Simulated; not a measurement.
# SiGeHO (doublet): trial inputs and their diagnosis

2 inputs are run for SiGeHO (doublet) as typed; the log has to tell whether the result can be used and what must change.

Program: an electronic-structure code, Gaussian basis. Level of theory: the settings change from run to run. These are calculated values, not measurements.

28 further runs of the same task are left out: 13 that didn't finish, 15 set aside as unsound or not needed. Runs told in other sessions of the task aren't counted.

### 1 The geometry

The geometry is a PBE0/def2-TZVP stationary point (not a proven minimum) of the parent state, kept for this charge and spin. No spin-orbit coupling is included. The filled d shell of Ge may be among the frozen orbitals whatever the setting's name suggests.

4 atoms, charge 0, spin multiplicity 2.

Atoms are counted from 1 here; the program's logs count them from 0.

Bond lengths: Ge1–Si2 2.367 Å, Ge1–H4 1.571 Å, Si2–O3 1.578 Å. Angles: Si2–Ge1–H4 126.9°, Ge1–Si2–O3 76.8°.

### 2 Try 1

in.yaml reads:

```yaml
crystal:
  periodic: [false, false, false]
  atoms:
    - {symbol: Ge, position_ang: [0.000000, -0.041029, 0.851607]}
    - {symbol: Si, position_ang: [0.000000, 0.618777, -1.421905]}
    - {symbol: O, position_ang: [0.000000, -0.956801, -1.503152]}
    - {symbol: H, position_ang: [0.000000, 0.902764, 2.107007]}
basis:
  gaussian: {orbitals: cc-pVDZ}
magnetization: {spin_polarized: true, initial_magnetization: 2}
correlation: {method: bccd_t, electrons: outside_noble_gas}
output: {forces: true}
```

On the command line:

```
$ dft run in.yaml --threads 1 --pin off --events-out ev --progress --plain --max-ram 2393MiB
```

Output:

```text
Error: a molecule whose nuclei and cores have a total charge of 55 cannot have a net charge of 0 together with 2 unpaired electrons
```

Run time: 0.03 s. Hardware: 1 thread of Arm Neoverse V1, shared host.

Diagnosis: The run was refused. The number of unpaired electrons doesn't fit the electron count. Cure: make charge and initial_magnetization agree.

### 3 Try 2

in.yaml reads:

```yaml
crystal:
  periodic: [false, false, false]
  atoms:
    - {symbol: Ge, position_ang: [0.000000, -0.041029, 0.851607]}
    - {symbol: Si, position_ang: [0.000000, 0.618777, -1.421905]}
    - {symbol: O, position_ang: [0.000000, -0.956801, -1.503152]}
    - {symbol: H, position_ang: [0.000000, 0.902764, 2.107007]}
basis:
  gaussian: {orbitals: 6-31G}
magnetization: {spin_polarized: false, initial_magnetization: 1}
hamiltonian: {xc: pbe0}
correlation: {method: fic_mrcisd_q, electrons: outside_noble_gas, active_space: {window: {electrons: 3, orbitals: 3}}}
```

Launched as before.

Output:

```text
Error: invalid value for `correlation.active_space`: it starts from restricted Hartree–Fock orbitals; set hamiltonian.xc: hf without magnetization.spin_polarized
```

It took 0.03 s on 1 thread of Arm Neoverse V1, shared host.

What is wrong: The run was refused. An active space is asked on a functional's orbitals. Cure: start from Hartree-Fock.

### 4 Summary

| try | level | ended | cause | time |
| --- | --- | --- | --- | --- |
| 1 | BCCD(T) on UHF/cc-pVDZ | refused | the number of unpaired electrons doesn't fit the electron count | 0.03 s |
| 2 | MRCISD+Q(3,3)/6-31G | refused | an active space is asked on a functional's orbitals | 0.03 s |

2 refused.
